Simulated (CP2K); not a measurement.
# SnGeH6 (SMILES [GeH3][SnH3]): PBE/DZVP-MOLOPT-SR-GTH (core potential)

What is the vertical singlet–triplet gap of SnGeH6 at PBE/DZVP-MOLOPT-SR-GTH (core potential)? 

Program for the calculation: CP2K 2026.2.

1 further run of the same task is left out (set aside as unsound or not needed).

### Step 1. The molecule

The species is SnGeH6 (8 atoms), meant as a singlet with charge 0. As SMILES, `[GeH3][SnH3]`. Geometry: relaxed at PBE0-D4/def2-TZVP.

Bond lengths: Ge1–Sn2 2.595 Å, Ge1–H3 1.538 Å, Ge1–H4 1.538 Å, Ge1–H5 1.538 Å, Sn2–H6 1.707 Å, Sn2–H7 1.707 Å, Sn2–H8 1.707 Å. Some angles: Ge1–Sn2–H6 110.4°, Ge1–Sn2–H7 110.5°, Ge1–Sn2–H8 110.4°, Sn2–Ge1–H3 110.4°, Sn2–Ge1–H4 110.4°, Sn2–Ge1–H5 110.4°, H6–Sn2–H7 108.5°, H6–Sn2–H8 108.5°, H7–Sn2–H8 108.5°, H3–Ge1–H4 108.5°.

### Step 2. A single-point energy at PBE/DZVP-MOLOPT-SR-GTH (core potential)

The input, calc.inp:

```
&GLOBAL
    PROJECT_NAME calc
    RUN_TYPE ENERGY
    PRINT_LEVEL MEDIUM
&END

&FORCE_EVAL
    METHOD QS
    &DFT
        BASIS_SET_FILE_NAME BASIS_MOLOPT
        POTENTIAL_FILE_NAME GTH_POTENTIALS
        &QS
            METHOD GPW
            EPS_DEFAULT 1.0E-10
        &END
        &MGRID
            CUTOFF 400
            REL_CUTOFF 50
            NGRIDS 4
        &END
        &POISSON
            PERIODIC NONE
            POISSON_SOLVER MULTIPOLE
        &END
        &SCF
            SCF_GUESS ATOMIC
            EPS_SCF 1.0E-06
            MAX_SCF 100
            ADDED_MOS 3
            &DIAGONALIZATION
                ALGORITHM STANDARD
            &END
            &MIXING
                METHOD BROYDEN_MIXING
                ALPHA 0.2
                NBUFFER 8
            &END
        &END
        &XC
            &XC_FUNCTIONAL PBE
            &END
        &END
        &PRINT
            &MOMENTS
                PERIODIC F
                REFERENCE COM
                MAX_MOMENT 1
            &END
            &MO ON
                ENERGIES T
                OCCUPATION_NUMBERS T
                NDIGITS 6
                &EACH
                    QS_SCF 0
                &END
                ADD_LAST NUMERIC
            &END
            &HIRSHFELD OFF
            &END
        &END
    &END
    &SUBSYS
        &CELL
            ABC 10.8 9.8 11.4
            PERIODIC NONE
        &END
        &COORD
            Ge     4.595800     5.254250     4.615750
            Sn     6.101400     4.678150     6.649350
            H      3.519100     6.275750     5.017550
            H      3.896500     3.989850     4.090050
            H      5.437400     5.854950     3.477750
            H      5.162300     4.035650     7.922250
            H      7.280900     3.524250     6.210850
            H      6.897800     6.077550     7.217150
        &END
        &KIND Ge
            BASIS_SET DZVP-MOLOPT-SR-GTH-q4
            POTENTIAL GTH-PBE-q4
        &END
        &KIND Sn
            BASIS_SET DZVP-MOLOPT-SR-GTH-q4
            POTENTIAL GTH-PBE-q4
        &END
        &KIND H
            BASIS_SET DZVP-MOLOPT-SR-GTH-q1
            POTENTIAL GTH-PBE-q1
        &END
    &END
&END
```

Run with:

```sh
$ OMP_NUM_THREADS=1 cp2k.psmp calc.inp > calc.out
```

Output:

```text
CP2K| version string:                                       CP2K version 2026.2
[...]
 GLOBAL| Method name                                                        CP2K
[...]
 GLOBAL| Run type                                                         ENERGY
[...]
 DFT| Spin restricted Kohn-Sham (RKS) calculation                            RKS
 DFT| Multiplicity                                                             1
[...]
 DFT| Charge                                                                   0
[...]
 FUNCTIONAL| PBE:
 QS| Method:                                                                 GPW
[...]
 QS| Density cutoff [a.u.]:                                                200.0
[...]
 QS| Relative density cutoff [a.u.]:                                        25.0
[...]
                             - Atoms:                                          8
[...]
                             - Spherical basis functions:                     56
[...]
 Number of electrons:                                                         14
[...]
     1 NoMix/Diag. 0.20E+00    1.4     0.90775710       -10.0133244165 -1.00E+01
[...]
    18 Broy./Diag. 0.20E+00    1.7     0.00000035       -10.8448857261 -1.29E-06
  *** SCF run converged in    18 steps ***
[...]
  Overlap energy of the core charge distribution:               0.00000340205702
  Self energy of the core charge distribution:                -24.28156608348096
  Core Hamiltonian energy:                                      6.49014626806103
  Hartree energy:                                              11.17877799260930
  Exchange-correlation energy:                                 -4.23224730538314
  Total energy:                                               -10.84488572613675
[...]
                     Mulliken Population Analysis
 #  Atom  Element  Kind  Atomic population                           Net charge
       1     Ge       1          4.262248                             -0.262248
       2     Sn       2          4.216472                             -0.216472
       3     H        3          0.922306                              0.077694
       4     H        3          0.922487                              0.077513
       5     H        3          0.922437                              0.077563
       6     H        3          0.918064                              0.081936
       7     H        3          0.917959                              0.082041
       8     H        3          0.918026                              0.081974
 # Total charge                             14.000000                 -0.000000
[...]
  Dipole moment [Debye]
    X= -0.1918174E+00 Y=  0.7522525E-01 Z= -0.2601254E+00  Total=      0.3318402
 ENERGY| Total FORCE_EVAL ( QS ) energy [hartree]            -10.844885726136745
[...]
```

It took 32 s on 1 thread of Arm Neoverse V2, shared host; peak memory 1.7 GiB.

### Step 3. The triplet at the same level

The input, calc.inp:

```
&GLOBAL
 PROJECT calc
 RUN_TYPE ENERGY
 PRINT_LEVEL MEDIUM
&END

&FORCE_EVAL
 METHOD QS
 &DFT
  BASIS_SET_FILE_NAME BASIS_MOLOPT
  POTENTIAL_FILE_NAME GTH_POTENTIALS
  CHARGE 0
  MULTIPLICITY 3
  UKS T
  &QS
   METHOD GPW
   EPS_DEFAULT 1.0E-10
  &END
  &MGRID
   CUTOFF 400
   REL_CUTOFF 50
   NGRIDS 4
  &END
  &POISSON
   PERIODIC NONE
   POISSON_SOLVER MULTIPOLE
  &END
  &SCF
   SCF_GUESS ATOMIC
   EPS_SCF 1.0E-05
   MAX_SCF 40
   &OT ON
    MINIMIZER DIIS
    PRECONDITIONER FULL_ALL
   &END
   &OUTER_SCF
    EPS_SCF 1.0E-05
    MAX_SCF 2
   &END
  &END
  &XC
   &XC_FUNCTIONAL PBE
   &END
  &END
  &PRINT
   &MOMENTS
    PERIODIC F
    REFERENCE COM
    MAX_MOMENT 1
   &END
   &MO_CUBES
    NLUMO 2
    NHOMO -1
    WRITE_CUBE F
   &END
   &HIRSHFELD OFF
   &END
  &END
 &END
 &SUBSYS
  &CELL
   ABC [angstrom] 10.8 9.8 11.4
   PERIODIC NONE
  &END
  &COORD
   Ge     4.595800     5.254250     4.615750
   Sn     6.101400     4.678150     6.649350
   H      3.519100     6.275750     5.017550
   H      3.896500     3.989850     4.090050
   H      5.437400     5.854950     3.477750
   H      5.162300     4.035650     7.922250
   H      7.280900     3.524250     6.210850
   H      6.897800     6.077550     7.217150
  &END
  &KIND Ge
   BASIS_SET DZVP-MOLOPT-SR-GTH-q4
   POTENTIAL GTH-PBE-q4
  &END
  &KIND Sn
   BASIS_SET DZVP-MOLOPT-SR-GTH-q4
   POTENTIAL GTH-PBE-q4
  &END
  &KIND H
   BASIS_SET DZVP-MOLOPT-SR-GTH-q1
   POTENTIAL GTH-PBE-q1
  &END
 &END
&END
```

Run with:

```sh
$ OMP_NUM_THREADS=1 cp2k.psmp -i calc.inp -o calc.out
```

Output, cut to the lines that bear on the results:

```text
CP2K| version string:                                       CP2K version 2026.2
[...]
 GLOBAL| Method name                                                        CP2K
[...]
 GLOBAL| Run type                                                         ENERGY
[...]
 DFT| Spin unrestricted (spin-polarized) Kohn-Sham calculation               UKS
 DFT| Multiplicity                                                             3
[...]
 DFT| Charge                                                                   0
[...]
 FUNCTIONAL| PBE:
 QS| Method:                                                                 GPW
[...]
 QS| Density cutoff [a.u.]:                                                200.0
[...]
 QS| Relative density cutoff [a.u.]:                                        25.0
[...]
                             - Atoms:                                          8
[...]
                             - Spherical basis functions:                     56
[...]
 Number of electrons:                                                          8
[...]
     1 OT DIIS     0.15E+00    2.4     0.10270128        -9.2971884306 -9.30E+00
[...]
    17 OT DIIS     0.15E+00    2.7     0.00000747       -10.6341264441 -8.83E-08
  *** SCF run converged in    17 steps ***
[...]
  Overlap energy of the core charge distribution:               0.00000340205702
  Self energy of the core charge distribution:                -24.28156608348096
  Core Hamiltonian energy:                                      6.67844703136387
  Hartree energy:                                              11.18421345188620
  Exchange-correlation energy:                                 -4.21522424589253
  Total energy:                                               -10.63412644406640
[...]
                     Mulliken Population Analysis
 #  Atom  Element  Kind  Atomic population (alpha,beta) Net charge  Spin moment
       1     Ge       1         2.471958     1.702566    -0.174524     0.769392
       2     Sn       2         2.644282     1.704356    -0.348639     0.939926
       3     H        3         0.483847     0.434193     0.081960     0.049654
       4     H        3         0.483950     0.434234     0.081816     0.049717
[...]
  Dipole moment [Debye]
    X= -0.6644433E+00 Y=  0.2546470E+00 Z= -0.8936957E+00  Total=      1.1423756
[...]
 HOMO - LUMO gap [eV] :    1.384612
 ENERGY| Total FORCE_EVAL ( QS ) energy [hartree]            -10.634126444066396
[...]
```

It took 2.7 min on 1 thread of Arm Neoverse V2, shared host; peak memory 1.2 GiB.

### Step 4. What came out

Level: PBE/DZVP-MOLOPT-SR-GTH (core potential).

```
                                        quantity         value
                           singlet: total energy  -10.84489 Eh
                          singlet: dipole moment        0.33 D
                            singlet: HOMO energy      -6.64 eV
                            singlet: LUMO energy      -0.35 eV
                          singlet: HOMO–LUMO gap       6.29 eV
                           triplet: total energy  -10.63413 Eh
                          triplet: dipole moment        1.14 D
     triplet: HOMO energy (highest over α and β)      -1.30 eV
                                   triplet: ⟨S²⟩         2.004
vertical energy of the triplet above the singlet      5.735 eV
```

At this shape the triplet lies 5.74 eV (132 kcal/mol) above the singlet.
